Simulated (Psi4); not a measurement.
# InHClF (SMILES [F][InH][Cl]): PBE0/def2-SVP (Cholesky decomposition, core potential, cholesky tolerance 1e-05, sweep point 7), part 2 of 2

Psi4 1.11. The steps go on from the part before.

**3. The doublet anion**

input.dat

```
memory 1.6 GB

molecule system {
  -1 2
  F     -1.569200    -0.190500     0.987800
  In    -0.021100     0.130300    -0.135600
  Cl     1.671100    -1.313100     0.468200
  H     -0.025300     1.312800    -1.340700
  symmetry c1
}

set reference uks
set puream true
set scf_type cd
set dft_radial_points 99
set dft_spherical_points 590
set cholesky_tolerance 1e-05
set maxiter 150

result = energy("pbe0/def2-SVP")
```

Command:

```bash
$ psi4 -n 1 input.dat output.dat
```

output.dat:

```text
Psi4 1.11 release

   => Loading Basis Set <=

    Name: DEF2-SVP
    Role: ORBITAL
    Keyword: BASIS

    !!!  WARNING: ECP capability is in beta. Please check occupations closely.  !!!

         ---------------------------------------------------------
                                   SCF
                              UKS Reference
                        1 Threads,   1525 MiB Core
         ---------------------------------------------------------

  ==> Geometry <==

    Molecular point group: c1
    Full point group: C1

    Geometry (in Angstrom), charge = -1, multiplicity = 2:

       Center              X                  Y                   Z               Mass
    ------------   -----------------  -----------------  -----------------  -----------------
         F           -1.723275500061     0.005179018875     0.880624381993    18.998403162730
         IN          -0.175175500061     0.325979018875    -0.242775618007   114.903878776000
         CL           1.517024499939    -1.117420981125     0.361024381993    34.968852682000
         H           -0.179375500061     1.508479018875    -1.447875618007     1.007825032230

  Running in c1 symmetry.

  Rotational constants: A =      0.34406  B =      0.09481  C =      0.07433 [cm^-1]
  Rotational constants: A =  10314.67505  B =   2842.39148  C =   2228.33444 [MHz]
  Nuclear repulsion =  167.456036724742745

  Charge       = -1
  Multiplicity = 2
  Electrons    = 49
  Nalpha       = 25
  Nbeta        = 24

  ==> Algorithm <==

  SCF Algorithm Type is CD.
  DIIS enabled.
  MOM disabled.
  Fractional occupation disabled.
  Guess Type is SAD.
  Energy threshold   = 1.00e-06
  Density threshold  = 1.00e-06
  Integral threshold = 1.00e-12

  ==> Primary Basis <==

  Basis Set: DEF2-SVP
    Blend: DEF2-SVP
    Number of shells: 27
    Number of basis functions: 63
    Number of Cartesian functions: 67
    Spherical Harmonics?: true
    Max angular momentum: 2

  Core potential: DEF2-SVP
    Number of shells: 4
    Number of ECP primitives: 18
    Number of ECP core electrons: 28
    Max angular momentum: 3

  ==> DFT Potential <==

   => LibXC <=

    Version 7.1.2

   => Composite Functional: PBE0 <=

    PBE0 Hyb-GGA Exchange-Correlation Functional

    Deriv               =              1
    GGA                 =           TRUE
    Meta                =          FALSE

    Exchange Hybrid     =           TRUE
    MP2 Hybrid          =          FALSE

   => Exchange Functionals <=

    0.7500   Perdew, Burke & Ernzerhof

   => Exact (HF) Exchange <=

    0.2500               HF

   => Correlation Functionals <=

    1.0000   Perdew, Burke & Ernzerhof

   => LibXC Density Thresholds  <==

    XC_HYB_GGA_XC_PBEH:  1.00E-15

   => Molecular Quadrature <=

    Radial Scheme          =       TREUTLER
    Pruning Scheme         =           NONE
    Nuclear Scheme         =       TREUTLER

    Blocking Scheme        =         OCTREE
    BS radius alpha        =              1
    Pruning alpha          =              1
    Radial Points          =             99
    Spherical Points       =            590
    Total Points           =         222615
    Total Blocks           =           1694
    Max Points             =            256
    Max Functions          =             62
    Weights Tolerance      =       1.00E-15

  ==> Integral Setup <==

  ==> CDJK: Cholesky-decomposed J/K Matrices <==

    J tasked:                     Yes
    K tasked:                     Yes
    wK tasked:                     No
    Integrals threads:              1
    Memory [MiB]:                 837
    Algorithm:                   Core
    Integral Cache:              NONE
    Schwarz Cutoff:             1E-12
    Cholesky tolerance:      1.00E-05
    No. Cholesky vectors:         382

  Cached 100.0% of DFT collocation blocks in 0.300 [GiB].

  Minimum eigenvalue in the overlap matrix is 3.0661276699E-02.
  Reciprocal condition number of the overlap matrix is 8.7551042350E-03.
    Using symmetric orthogonalization.

  ==> Pre-Iterations <==

  SCF Guess: Superposition of Atomic Densities via on-the-fly atomic UHF (no occupation information).

   -------------------------
    Irrep   Nso     Nmo
   -------------------------
     A         63      63
   -------------------------
    Total      63      63
   -------------------------

  ==> Iterations <==

                        Total Energy        Delta E     RMS |[F,P]|

   @UKS iter SAD:  -749.09374311375041   -7.49094e+02   0.00000e+00
   @UKS iter   1:  -750.16605185004948   -1.07231e+00   1.01751e-02 DIIS/ADIIS
   @UKS iter   2:  -749.78743294881679    3.78619e-01   1.94763e-02 DIIS/ADIIS
   @UKS iter   3:  -750.32863379868877   -5.41201e-01   2.99895e-03 DIIS/ADIIS
   @UKS iter   4:  -750.34576697444652   -1.71332e-02   6.19883e-04 DIIS/ADIIS
   @UKS iter   5:  -750.34638478854004   -6.17814e-04   1.65464e-04 DIIS/ADIIS
   @UKS iter   6:  -750.34645791482376   -7.31263e-05   5.59929e-05 DIIS
   @UKS iter   7:  -750.34646904231636   -1.11275e-05   1.65517e-05 DIIS
   @UKS iter   8:  -750.34647146234306   -2.42003e-06   6.65773e-06 DIIS
   @UKS iter   9:  -750.34647251328784   -1.05094e-06   4.62366e-06 DIIS
   @UKS iter  10:  -750.34647314193569   -6.28648e-07   5.12330e-06 DIIS
   @UKS iter  11:  -750.34647169292793    1.44901e-06   3.47436e-06 DIIS
   @UKS iter  12:  -750.34647098253117    7.10397e-07   8.77486e-07 DIIS
  Energy and wave function converged.

  ==> Post-Iterations <==

   Electrons on quadrature grid:
      Nalpha   =   25.0000026653 ; deviation = 2.665e-06
      Nbeta    =   24.0000026929 ; deviation = 2.693e-06
      Ntotal   =   49.0000053583 ; deviation = 5.358e-06

   @Spin Contamination Metric:   3.946629903E-03
   @S^2 Expected:                7.500000000E-01
   @S^2 Observed:                7.539466299E-01
   @S   Expected:                5.000000000E-01
   @S   Observed:                5.000000000E-01

    Orbital Energies [Eh]
    ---------------------

    Alpha Occupied:

       1A   -101.436098     2A    -24.474549     3A     -9.288797
       4A     -7.026530     5A     -7.022560     6A     -7.021872
       7A     -4.498571     8A     -2.897631     9A     -2.892755
      10A     -2.889598    11A     -0.885355    12A     -0.623761
      13A     -0.572361    14A     -0.568465    15A     -0.565283
      16A     -0.563766    17A     -0.546997    18A     -0.247606
      19A     -0.170294    20A     -0.167963    21A     -0.154508
      22A     -0.131406    23A     -0.121490    24A     -0.113967
      25A      0.091474

    Alpha Virtual:

      26A      0.128053    27A      0.199928    28A      0.258002
      29A      0.322502    30A      0.347321    31A      0.393426
      32A      0.421377    33A      0.527393    34A      0.565475
      35A      0.605118    36A      0.618871    37A      0.693336
      38A      0.836253    39A      0.888350    40A      1.016292
      41A      1.019440    42A      1.036852    43A      1.066512
      44A      1.078292    45A      1.183475    46A      1.209224
      47A      1.451774    48A      1.491108    49A      1.504171
      50A      1.572085    51A      1.728207    52A      1.792176
      53A      1.968458    54A      2.081538    55A      3.365930
      56A      3.368261    57A      3.374916    58A      3.393926
      59A      3.436545    60A     16.121803    61A     16.680866
      62A     16.980199    63A     61.385961

    Beta Occupied:

       1A   -101.434717     2A    -24.471405     3A     -9.287219
       4A     -7.022879     5A     -7.021740     6A     -7.020827
       7A     -4.495826     8A     -2.893268     9A     -2.891429
      10A     -2.888269    11A     -0.877870    12A     -0.616632
      13A     -0.567186    14A     -0.564884    15A     -0.561830
      16A     -0.559329    17A     -0.543021    18A     -0.231855
      19A     -0.161064    20A     -0.153383    21A     -0.151906
      22A     -0.119106    23A     -0.118887    24A     -0.104313

    Beta Virtual:

      25A      0.149619    26A      0.175975    27A      0.208437
      28A      0.268656    29A      0.336454    30A      0.363865
      31A      0.412480    32A      0.433652    33A      0.539802
      34A      0.581445    35A      0.621456    36A      0.636563
      37A      0.704423    38A      0.841028    39A      0.912733
      40A      1.018200    41A      1.021592    42A      1.047803
      43A      1.078429    44A      1.091939    45A      1.185538
      46A      1.213512    47A      1.460716    48A      1.496298
      49A      1.507835    50A      1.577414    51A      1.761369
      52A      1.819201    53A      1.986297    54A      2.108059
      55A      3.366498    56A      3.368815    57A      3.380114
      58A      3.399784    59A      3.443078    60A     16.128490
      61A     16.683495    62A     16.983373    63A     61.387534

    Final Occupation by Irrep:
              A
    DOCC [    24 ]
    SOCC [     1 ]
    NA   [    25 ]
    NB   [    24 ]

  @UKS Final Energy:  -750.34647098253117

   => Energetics <=

    Nuclear Repulsion Energy =            167.4560367247427450
    One-Electron Energy =               -1456.1520946430964614
    Two-Electron Energy =                 580.7629926966710627
    DFT Exchange-Correlation Energy =     -42.4134057608484980
    Empirical Dispersion Energy =           0.0000000000000000
    VV10 Nonlocal Energy =                  0.0000000000000000
    Total Energy =                       -750.3464709825311729

  UHF NO Occupations:
  HONO-2 :   23  A 1.9995759
  HONO-1 :   24  A 1.9987420
  HONO-0 :   25  A 1.0000000
  LUNO+0 :   26  A 0.0012580
  LUNO+1 :   27  A 0.0004241
  LUNO+2 :   28  A 0.0001562
  LUNO+3 :   29  A 0.0000690

Computation Completed

Properties will be evaluated at   0.000000,   0.000000,   0.000000 [a0]

Properties computed using the SCF density matrix

 Multipole Moments:

 ------------------------------------------------------------------------------------
     Multipole            Electronic (a.u.)      Nuclear  (a.u.)        Total (a.u.)
 ------------------------------------------------------------------------------------

 L = 1.  Multiply by 2.5417464519 to convert [e a0] to [Debye]
 Dipole X            :        -11.9541997           12.1355868            0.1813871
 Dipole Y            :         20.4126633          -20.0226066            0.3900567
 Dipole Z            :        -14.6961952           14.2048263           -0.4913689
 Magnitude           :                                                    0.6530612

 ------------------------------------------------------------------------------------

	total time  =          6 seconds =       0.10 minutes

    Psi4 run time: 0:00:05.63
```

Run time: 6.3 s. Hardware: 1 thread of AMD EPYC 9R45 (Zen 5), shared host; peak memory 0.53 GiB.

**4. Results**

The summary covers parts 1 to 2.

At PBE0/def2-SVP (Cholesky decomposition, core potential, cholesky tolerance 1e-05, sweep point 7):

```
                                         quantity          value
                     singlet InHClF: total energy  -750.36327 Eh
                    singlet InHClF: dipole moment         2.97 D
                      singlet InHClF: HOMO energy       -8.90 eV
                      singlet InHClF: LUMO energy       -1.69 eV
                    singlet InHClF: HOMO–LUMO gap        7.21 eV
                      doublet anion: total energy  -750.34647 Eh
doublet anion: HOMO energy (highest over α and β)        2.49 eV
 doublet anion: LUMO energy (lowest over α and β)        3.48 eV
                              doublet anion: ⟨S²⟩          0.754
vertical electron affinity (to the doublet anion)      -0.457 eV
```

What this shows: The anion lies 0.46 eV (44.1 kJ/mol) above the neutral: the electron isn't bound at this level, and such a value depends on the basis. Without diffuse functions anions come out too high. The HOMO (doublet anion) lies at positive energy, 2.49 eV; only total energies tell whether the electron is bound.
